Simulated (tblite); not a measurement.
# C2H3AlTe (SMILES [TeH][C]1=[CH][AlH]1) at GFN2-xTB

What is the energy change on altering one bond length of C2H3AlTe at GFN2-xTB? 

The results are computed with tblite 0.8.0.

22 further runs of the same task are left out: 22 set aside as unsound or not needed.

## (1) Starting point

The species is C2H3AlTe (7 atoms), meant as a singlet with charge 0. SMILES: `[TeH][C]1=[CH][AlH]1`. The shape comes from GFN2-xTB, which is rough for such elements, and wasn't checked as a minimum. This is one conformer, not always the lowest.

Bond lengths: Te1–C2 2.133 Å, C2–C3 1.396 Å, C2–Al4 1.928 Å, C3–Al4 1.913 Å, Te1–H5 1.650 Å, C3–H6 1.088 Å, Al4–H7 1.556 Å. Angles: Te1–C2–C3 125.3°, Te1–C2–Al4 166.6°, C3–C2–Al4 68.1°, C2–C3–Al4 69.3°, C2–Al4–C3 42.6°, C2–Te1–H5 90.1°, C2–C3–H6 127.0°, Al4–C3–H6 163.7°, C2–Al4–H7 155.8°, C3–Al4–H7 161.5°.

## (2) Energy and gradient at GFN2-xTB

Input file input.xyz:

```xyz
7

Te    -2.192650     0.719720     0.722220
C     -0.256340     0.072800     0.104210
C      0.568210    -0.799210     0.816650
Al     1.404800    -0.257620    -0.816250
H     -2.318730     1.651690    -0.633850
H      0.352770    -1.269000     1.774590
H      2.441940    -0.118370    -1.967580
```

Input file script.py:

```python
# GFN2-xTB energy and gradient with ASE
import json
import numpy as np
from ase.io import read
from tblite.ase import TBLite
from ase.units import Debye

mol = read("input.xyz")
start = mol.get_positions()

mol.calc = TBLite(
    method="GFN2-xTB",
    charge=0,
    multiplicity=1,
    accuracy=0.1,
    spin_polarization=1.0,
)
print(f"E: {mol.get_potential_energy():.6f} eV")
print(f"Dipole: {np.linalg.norm(mol.get_dipole_moment()) / Debye:.4f} D")
print("Charges:", np.round(mol.get_charges(), 4))
print("Forces (eV/angstrom):")
for a, F in zip(mol, mol.get_forces()):
    print(f"{a.symbol:<2} {F[0]:11.6f} {F[1]:11.6f} {F[2]:11.6f}")
json.dump(dict(energy=mol.get_potential_energy(), forces=mol.get_forces().tolist(), dipole=mol.get_dipole_moment().tolist(), charges=mol.get_charges().tolist(),
               symbols=mol.get_chemical_symbols(), start=start.tolist(), final=mol.positions.tolist()), open("results.json", "w"))
```

Run with:

```console
python script.py
```

The log of the run:

```text
------------------------------------------------------------
  cycle        total energy    energy error   density error
------------------------------------------------------------
      1     -9.567554899187  -9.6638735E+00   5.2117078E-01
      2     -9.547863513593   1.9691386E-02   4.7946165E-01
      3     -9.419962598694   1.2790091E-01   2.2519134E-01
      4     -9.596321173231  -1.7635857E-01   1.8712755E-01
      5     -9.777940646202  -1.8161947E-01   8.7935383E-02
      6     -9.816196254196  -3.8255608E-02   6.9409668E-02
      7     -9.804518189799   1.1678064E-02   5.0366498E-02
      8     -9.815081627053  -1.0563437E-02   3.8397722E-02
      9     -9.816630153551  -1.5485265E-03   2.5113104E-02
     10     -9.817695815322  -1.0656618E-03   8.8581752E-03
     11     -9.817847564159  -1.5174884E-04   2.5183436E-03
     12     -9.817878456668  -3.0892509E-05   8.7110591E-04
     13     -9.817878681002  -2.2433386E-07   2.3918339E-04
     14     -9.817878713033  -3.2031007E-08   1.5819789E-04
     15     -9.817878823702  -1.1066926E-07   4.2655030E-05
     16     -9.817878829784  -6.0818479E-09   1.2157389E-05
     17     -9.817878830795  -1.0113315E-09   4.8306741E-06
     18     -9.817878830964  -1.6908963E-10   1.4391338E-06
------------------------------------------------------------

 total:                                   0.013 sec
E: -267.158091 eV
Dipole: 1.8207 D
Charges: [ 0.0158 -0.1473 -0.1489  0.3135 -0.005   0.0184 -0.0464]
Forces (eV/angstrom):
Te    0.005034    0.002061   -0.001344
C     0.002094   -0.003157   -0.000489
C    -0.004030    0.001395    0.006166
Al   -0.002261    0.001856   -0.001262
H    -0.000342   -0.002596    0.000642
H     0.000443    0.000105   -0.005269
H    -0.000936    0.000334    0.001556
```

It took 1.1 s on 1 thread of Intel Xeon at 2.70GHz, shared host.

## (3) The distorted shape, same level

Input file calc.py:

```python
"""GFN2-xTB energy and gradient"""
import json
import numpy as np
from tblite.interface import Calculator

symbols = ["Te", "C", "C", "Al", "H", "H", "H"]
numbers = np.array([52, 6, 6, 13, 1, 1, 1])
positions = np.array([  # bohr
    [-3.939949, 1.803957, 0.459683],
    [-0.280853, 0.581456, -0.708186],
    [1.277321, -1.066405, 0.638130],
    [2.858247, -0.042948, -2.447604],
    [-4.178205, 3.565125, -2.102917],
    [0.666639, -2.398062, 3.353489],
    [4.818157, 0.220197, -4.623302],
])

calculator = Calculator("GFN2-xTB", numbers, positions, charge=0, uhf=0)
calculator.set("accuracy", 0.1)
calculator.add("spin-polarization", 1.0)
result = calculator.singlepoint()

print(f"total energy: {result.get('energy'):.8f} Eh")
eps = np.atleast_2d(result.get("orbital-energies")) * 27.211386
occ = np.atleast_2d(result.get("orbital-occupations"))
filled = occ.sum(axis=0) if eps.shape[0] == 1 else occ[0]
homo = np.nonzero(filled > 0.5)[0].max()
print("  MO   occupation   energy/eV")
for i in range(max(0, homo - 4), min(eps.shape[1], homo + 5)):
    print(f"{i + 1:4d} {filled[i]:10.4f} {eps[0, i]:12.4f}")
mu = result.get("dipole") * 2.541746
print(f"Dipole moment: {np.linalg.norm(mu):.4f} D, components " + " ".join(f"{c:.4f}" for c in mu))
q = result.get("charges")
g = result.get("gradient")
print("atom     charge      dE/dx        dE/dy        dE/dz   (Eh/bohr)")
for i, s in enumerate(symbols):
    print(f"{s:<2}{i + 1:<3} {q[i]:9.4f} {g[i, 0]:12.7f} {g[i, 1]:12.7f} {g[i, 2]:12.7f}")
print(f"gradient norm {np.linalg.norm(g):.6f} Eh/bohr")
out = {k: np.asarray(result.get(k)).tolist() for k in ("energy", "gradient", "charges", "dipole", "orbital-energies", "orbital-occupations")}
out.update(symbols=symbols, positions=(positions * 0.529177210903).tolist())
json.dump(out, open("results.json", "w"))
```

Run with:

```console
python calc.py
```

The log of the run:

```text
------------------------------------------------------------
  cycle        total energy    energy error   density error
------------------------------------------------------------
      1     -9.505129028397  -9.5847466E+00   5.5141987E-01
      2     -9.446075094615   5.9053934E-02   5.1647950E-01
      3     -9.312459425221   1.3361567E-01   2.4044105E-01
      4     -9.446676330274  -1.3421691E-01   2.0830921E-01
      5     -9.694264750099  -2.4758842E-01   1.2079827E-01
      6     -9.759168865045  -6.4904115E-02   6.8806914E-02
      7     -9.753196755055   5.9721100E-03   5.0888024E-02
      8     -9.753403446516  -2.0669146E-04   5.0273686E-02
      9     -9.759400110965  -5.9966644E-03   2.2681155E-02
     10     -9.760401024480  -1.0009135E-03   1.7084815E-02
     11     -9.761160389273  -7.5936479E-04   3.4226898E-03
     12     -9.761227946091  -6.7556818E-05   1.1653213E-03
     13     -9.761228834484  -8.8839354E-07   3.4495058E-04
     14     -9.761229216397  -3.8191252E-07   1.2583055E-04
     15     -9.761229209296   7.1011090E-09   7.5463624E-05
     16     -9.761229226796  -1.7499783E-08   1.8364565E-05
     17     -9.761229226788   7.0734529E-12   1.0222083E-05
     18     -9.761229227031  -2.4258284E-10   3.3671492E-06
     19     -9.761229227112  -8.0735418E-11   1.3691685E-06
------------------------------------------------------------

 total:                                   0.009 sec
total energy: -9.76122923 Eh
  MO   occupation   energy/eV
   6     1.0000     -11.7335
   7     1.0000     -11.0895
   8     1.0000     -10.7606
   9     1.0000      -9.3525
  10     1.0000      -9.3337
  11     0.0000      -7.8273
  12     0.0000      -6.4693
  13     0.0000      -6.3855
  14     0.0000      -6.2295
Dipole moment: 2.4929 D, components 1.3374 0.5073 -2.0417
atom     charge      dE/dx        dE/dy        dE/dz   (Eh/bohr)
Te1      0.0350   -0.0025118   -0.0002218    0.0024507
C 2     -0.1266   -0.0001690    0.0122227   -0.0198738
C 3     -0.1063    0.0166364    0.0142599   -0.0379957
Al4      0.3307   -0.0041967    0.0031605   -0.0014230
H 5      0.0072    0.0004253   -0.0002009    0.0000069
H 6     -0.1094   -0.0105293   -0.0288838    0.0566259
H 7     -0.0307    0.0003452   -0.0003366    0.0002090
gradient norm 0.081623 Eh/bohr
```

Wall time 0.21 s (1 thread of Intel Xeon at 2.70GHz, shared host).

## (4) What came out

Level: GFN2-xTB.

| quantity | value |
| --- | --- |
| first shape: total energy | -9.81788 Eh |
| first shape: dipole moment | 1.82 D |
| first shape: largest force on an atom | 0.007 eV/Å |
| distorted shape: total energy | -9.76123 Eh |
| distorted shape: dipole moment | 2.49 D |
| distorted shape: HOMO energy | -9.33 eV |
| distorted shape: LUMO energy | -7.83 eV |
| distorted shape: HOMO–LUMO gap | 1.51 eV |
| distorted shape: largest force on an atom | 3.313 eV/Å |
| energy change with the C3–H6 bond stretched from 1.088 to 1.633 Å | 1.542 eV |

**Reading.** With the C3–H6 bond stretched from 1.088 to 1.633 Å the energy rises by 1.54 eV (36 kcal/mol). Mulliken charges (first shape) run from -0.15 on C3 to +0.31 on Al4.
